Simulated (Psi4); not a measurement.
# GaH3F− (SMILES [F][GaH3-]): CEPA(1)/aug-cc-pV(D+d)Z, part 2 of 2

Psi4 1.11.

### Step 3. The distorted shape at the same level

The input, fgah3.py:

```python
import psi4

psi4.set_memory('1600 MB')
psi4.set_num_threads(1)
psi4.core.set_output_file('run.log', False)

molecule = psi4.geometry("""
-1 1
F
Ga 1 1.780503
H 2 1.3985 1 106.37909
H 2 1.554649 3 112.36856 1 115.67026
H 2 1.553287 3 112.10317 4 128.0998
""")

psi4.set_options({
    'scf_type': 'pk',
    'freeze_core': True,
})

e_tot = psi4.energy('cepa(1)/aug-cc-pV(D+d)Z')
print(f'cepa(1)/aug-cc-pV(D+d)Z energy: {e_tot:.10f} Eh')
```

The run is started by

```sh
python fgah3.py
```

run.log:

```text
=> Loading Basis Set <=

    Name: AUG-CC-PV(D+D)Z
    Role: ORBITAL
    Keyword: BASIS

         ---------------------------------------------------------
                                   SCF
                              RHF Reference
                        1 Threads,   1525 MiB Core
         ---------------------------------------------------------

  ==> Geometry <==

    Molecular point group: c1
    Full point group: C1

    Geometry (in Angstrom), charge = -1, multiplicity = 1:

       Center              X                  Y                   Z               Mass
    ------------   -----------------  -----------------  -----------------  -----------------
         F            0.000053554294    -0.001569290873    -1.422644695501    18.998403162730
         GA           0.000053554294    -0.001569290873     0.357858304499    68.925573500000
         H            0.000053554294    -1.343313896429     0.752223190692     1.007825032230
         H           -1.295720776735     0.741682183792     0.788531779021     1.007825032230
         H            1.290995075684     0.738538705115     0.803291404969     1.007825032230

  Running in c1 symmetry.

  Rotational constants: A =      2.67836  B =      0.32389  C =      0.32111 [cm^-1]
  Rotational constants: A =  80295.06709  B =   9709.85651  C =   9626.67843 [MHz]
  Nuclear repulsion =  121.827034017267238

  Charge       = -1
  Multiplicity = 1
  Electrons    = 44
  Nalpha       = 22
  Nbeta        = 22

  ==> Algorithm <==

  SCF Algorithm Type is PK.
  DIIS enabled.
  MOM disabled.
  Fractional occupation disabled.
  Guess Type is SAD.
  Energy threshold   = 1.00e-08
  Density threshold  = 1.00e-08
  Integral threshold = 1.00e-12

  ==> Primary Basis <==

  Basis Set: AUG-CC-PV(D+D)Z
    Blend: AUG-CC-PV(D+D)Z
    Number of shells: 38
    Number of basis functions: 86
    Number of Cartesian functions: 91
    Spherical Harmonics?: true
    Max angular momentum: 2

  ==> Integral Setup <==

  Using in-core PK algorithm.
   Calculation information:
      Number of atoms:                   5
      Number of AO shells:              38
      Number of primitives:            139
      Number of atomic orbitals:        91
      Number of basis functions:        86

      Integral cutoff                 1.00e-12
      Number of threads:                 1

  Performing in-core PK
  Using 13998822 doubles for integral storage.
  We computed 274902 shell quartets total.
  Whereas there are 274911 unique shell quartets.

  ==> DiskJK: Disk-Based J/K Matrices <==

    J tasked:                  Yes
    K tasked:                  Yes
    wK tasked:                  No
    Memory [MiB]:             1144
    Schwarz Cutoff:          1E-12

  Minimum eigenvalue in the overlap matrix is 7.1434921323E-04.
  Reciprocal condition number of the overlap matrix is 9.8875213740E-05.
    Using symmetric orthogonalization.

  ==> Pre-Iterations <==

  SCF Guess: Superposition of Atomic Densities via on-the-fly atomic UHF (no occupation information).

   -------------------------
    Irrep   Nso     Nmo
   -------------------------
     A         86      86
   -------------------------
    Total      86      86
   -------------------------

  ==> Iterations <==

                        Total Energy        Delta E     RMS |[F,P]|

   @RHF iter SAD: -2019.78901066983667   -2.01979e+03   0.00000e+00
   @RHF iter   1: -2023.55428686720802   -3.76528e+00   1.46815e-02 ADIIS/DIIS
   @RHF iter   2: -2024.31760627757853   -7.63319e-01   7.05292e-03 ADIIS/DIIS
   @RHF iter   3: -2024.44400778513818   -1.26402e-01   6.82955e-04 ADIIS/DIIS
   @RHF iter   4: -2024.44710646449562   -3.09868e-03   1.33095e-04 ADIIS/DIIS
   @RHF iter   5: -2024.44728264681044   -1.76182e-04   5.14452e-05 DIIS
   @RHF iter   6: -2024.44729498228708   -1.23355e-05   1.79359e-05 DIIS
   @RHF iter   7: -2024.44729761140252   -2.62912e-06   2.57272e-06 DIIS
   @RHF iter   8: -2024.44729767348031   -6.20778e-08   5.35194e-07 DIIS
   @RHF iter   9: -2024.44729767687409   -3.39378e-09   9.83964e-08 DIIS
   @RHF iter  10: -2024.44729767702256   -1.48475e-10   1.40812e-08 DIIS
   @RHF iter  11: -2024.44729767702916   -6.59384e-12   1.59851e-09 DIIS
  Energy and wave function converged.

  ==> Post-Iterations <==

    Orbital Energies [Eh]
    ---------------------

    Doubly Occupied:

       1A   -378.609856     2A    -47.957703     3A    -42.286115
       4A    -42.286096     5A    -42.285813     6A    -26.008957
       7A     -6.165759     8A     -4.258627     9A     -4.257863
      10A     -4.257252    11A     -1.283863    12A     -0.967711
      13A     -0.964329    14A     -0.962371    15A     -0.958821
      16A     -0.958677    17A     -0.445451    18A     -0.368772
      19A     -0.367719    20A     -0.324790    21A     -0.204959
      22A     -0.196407

    Virtual:

      23A      0.127765    24A      0.128694    25A      0.132426
      26A      0.183751    27A      0.224271    28A      0.226451
      29A      0.228153    30A      0.300480    31A      0.304304
      32A      0.306119    33A      0.332682    34A      0.332893
      35A      0.373371    36A      0.464726    37A      0.482513
      38A      0.487236    39A      0.503107    40A      0.514079
      41A      0.536842    42A      0.537037    43A      0.537181
      44A      0.554871    45A      0.623266    46A      0.625234
      47A      0.629342    48A      0.632559    49A      0.721548
      50A      0.730479    51A      0.782830    52A      0.840258
      53A      0.840569    54A      0.882258    55A      0.941266
      56A      1.025100    57A      1.027717    58A      1.115434
      59A      1.115636    60A      1.153403    61A      1.349091
      62A      1.428388    63A      1.468036    64A      1.683069
      65A      1.702359    66A      1.766608    67A      1.775091
      68A      1.788424    69A      1.968793    70A      1.974596
      71A      2.024634    72A      2.123154    73A      2.173122
      74A      2.183180    75A      2.264129    76A      2.287138
      77A      2.351844    78A      2.491562    79A      2.497835
      80A      2.551990    81A      3.115022    82A      5.178766
      83A      5.179276    84A      5.288573    85A      5.296206
      86A      5.364217

    Final Occupation by Irrep:
              A
    DOCC [    22 ]
    NA   [    22 ]
    NB   [    22 ]

  @RHF Final Energy: -2024.44729767702916

   => Energetics <=

    Nuclear Repulsion Energy =            121.8270340172672377
    One-Electron Energy =               -3079.7928402109246235
    Two-Electron Energy =                 933.5185085166282306
    Total Energy =                      -2024.4472976770293826

Computation Completed

Properties will be evaluated at   0.000000,   0.000000,   0.000000 [a0]

Properties computed using the SCF density matrix

 Multipole Moments:

 ------------------------------------------------------------------------------------
     Multipole            Electronic (a.u.)      Nuclear  (a.u.)        Total (a.u.)
 ------------------------------------------------------------------------------------

 L = 1.  Multiply by 2.5417464519 to convert [e a0] to [Debye]
 Dipole X            :          0.0104908           -0.0047810            0.0057098
 Dipole Y            :         -0.3297968            0.1400955           -0.1897012
 Dipole Z            :         -0.9753980            1.1978058            0.2224078
 Magnitude           :                                                    0.2923771

 ------------------------------------------------------------------------------------

	total time  =          6 seconds =       0.10 minutes
 MINTS: Wrapper to libmints.

   Calculation information:
      Number of threads:                 1
      Number of atoms:                   5
      Number of AO shells:              38
      Number of SO shells:              38
      Number of primitives:            139
      Number of atomic orbitals:        91
      Number of basis functions:        86

      Number of irreps:                  1
      Integral cutoff                 1.00e-12
      Number of functions per irrep: [  86 ]

 OEINTS: Overlap, kinetic, potential, dipole, and quadrupole integrals
         stored in file 35.

      Computing two-electron integrals...done
      Computed 5200257 non-zero two-electron integrals.
        Stored in file 33.

        ==> Transform all two-electron integrals <==

	Presorting SO-basis two-electron integrals.
	Sorting File: SO Ints (nn|nn) nbuckets = 1
	Constructing frozen core operators
	Starting first half-transformation.
	Sorting half-transformed integrals.
	First half integral transformation complete.
	Starting second half-transformation.
	Two-electron integral transformation complete.

	total time  =          3 seconds =       0.05 minutes

        **********************************************************
        *                                                        *
        *                   CCSD Integral Sort                   *
        *                                                        *
        **********************************************************

        CC integral sort will use                    198.05 mb

        Number of (ab|cd) temporary files:                2
        Number of (ab|ci) temporary files:                3
        Starting temporary file number:                 270

        Initial sort........done.

        Sort (IJ|KL)........done.
        Sort (IJ|KA) 1/2....done.
        Sort (IJ|KA) 2/2....done.
        Sort (IA|JB)........done.
        Sort (IJ|AB)........done.
        Sort (IA|BC) 1/3....done.
        Sort (IA|BC) 2/3....done.
        Sort (IA|BC) 3/3....done.
        Sort (AB|CD) 1/2....done.
        Sort (AB|CD) 2/2....done.

	total time  =          2 seconds =       0.03 minutes

        *******************************************************
        *                                                     *
        *                       CEPA(1)                       *
        *        Coupled Electron Pair Approximation          *
        *                                                     *
        *                                                     *
        *******************************************************

  ==> Input parameters <==

        Freeze core orbitals?                 yes
        Use frozen natural orbitals?           no
        r_convergence:                  1.000e-07
        e_convergence:                  1.000e-06
        Number of DIIS vectors:                 8
        Number of frozen core orbitals:        10
        Number of active occupied orbitals:    12
        Number of active virtual orbitals:     64
        Number of frozen virtual orbitals:      0

  ==> Memory <==

        available memory =                           1525.88 mb
        minimum memory requirements for QCISD =        13.59 mb
        (T) algorithm:                                  9.92 mb (low-memory)
        memory requirements for QCISD(T) =              9.92 mb

  ==> Define tiling <==

        v(ab,cd) diagrams will be evaluated in   1 blocks.
        v(ab,ci) diagrams will be evaluated in   1 blocks over ov2.
        v(ab,ci) diagrams will be evaluated in   1 blocks over ov.

  Allocate cpu memory (    46.59 mb).....done.
  Initialize cpu memory..................done.

  Begin CEPA(1) iterations

   Iter  DIIS          Energy       d(Energy)          |d(T)|     time
      0   0 1   -0.3419503990   -0.3419503990    0.2769864455        0
      1   1 1   -0.3507169274   -0.0087665284    0.0692592861        0
      2   2 1   -0.3631911588   -0.0124742314    0.0249521662        0
      3   3 1   -0.3668551436   -0.0036639848    0.0114634923        1
      4   4 1   -0.3667875000    0.0000676436    0.0028181393        0
      5   5 1   -0.3668310825   -0.0000435825    0.0012977760        0
      6   6 1   -0.3668610762   -0.0000299937    0.0003652917        0
      7   7 1   -0.3668566032    0.0000044730    0.0001515348        0
      8   8 1   -0.3668531676    0.0000034356    0.0000537073        1
      9   8 2   -0.3668542133   -0.0000010457    0.0000215808        0
     10   8 3   -0.3668536053    0.0000006080    0.0000107968        0
     11   8 4   -0.3668535446    0.0000000606    0.0000042310        0
     12   8 5   -0.3668535582   -0.0000000136    0.0000019685        1
     13   8 6   -0.3668535324    0.0000000259    0.0000008066        0
     14   8 7   -0.3668535246    0.0000000077    0.0000002693        0
     15   8 8   -0.3668535223    0.0000000023    0.0000001275        0
     16   8 1   -0.3668535219    0.0000000004    0.0000000545        1

  CEPA(1) iterations converged!

        OS SCS-MP2 correlation energy:          -0.311128866302
        SS SCS-MP2 correlation energy:          -0.027558781261
        SCS-MP2 correlation energy:             -0.338687647563
      * SCS-MP2 total energy:                -2024.785985324592

        OS MP2 correlation energy:              -0.259274055252
        SS MP2 correlation energy:              -0.082676343783
        MP2 correlation energy:                 -0.341950399035
      * MP2 total energy:                    -2024.789248076064

        OS CEPA(1) correlation energy:          -0.290659378384
        SS CEPA(1) correlation energy:          -0.076194143526
        CEPA(1) correlation energy:             -0.366853521909
      * CEPA(1) total energy:                -2024.814151198938

  Total time for CEPA(1) iterations:       2.81 s (user)
                                        0.67 s (system)
                                           4 s (total)

  Time per iteration:                   0.18 s (user)
                                        0.04 s (system)
                                        0.25 s (total)

	total time  =          4 seconds =       0.07 minutes
```

The script printed:

```text
cepa(1)/aug-cc-pV(D+d)Z energy: -2024.8141511989 Eh
```

Wall time 20 s (1 thread of AMD EPYC 7B13 (Zen 3), shared host); peak memory 0.55 GiB.

### Step 4. Results

This closing draws on all 2 parts.

At CEPA(1)/aug-cc-pV(D+d)Z, 10 core orbitals frozen:

| quantity | value |
| --- | --- |
| first shape: total energy | -2024.82768 Eh |
| first shape: HOMO energy (Hartree–Fock orbitals) | -5.44 eV |
| first shape: LUMO energy (Hartree–Fock orbitals) | 3.50 eV |
| first shape: HOMO–LUMO gap (to an unbound level, set by the basis) | 8.95 eV |
| first shape: correlation energy (10 core orbitals frozen) | -365.2 mEh |
| distorted shape: total energy | -2024.81415 Eh |
| distorted shape: HOMO energy (Hartree–Fock orbitals) | -5.34 eV |
| distorted shape: LUMO energy (Hartree–Fock orbitals) | 3.48 eV |
| distorted shape: HOMO–LUMO gap (to an unbound level, set by the basis) | 8.82 eV |
| distorted shape: correlation energy (10 core orbitals frozen) | -366.9 mEh |
| energy change with the Ga2–H3 bond shortened from 1.554 to 1.399 Å | 0.368 eV |

What this shows: With the Ga2–H3 bond shortened from 1.554 to 1.399 Å the energy rises by 0.37 eV (35.5 kJ/mol). The first shape isn't relaxed at this level, so the change isn't measured from a minimum.
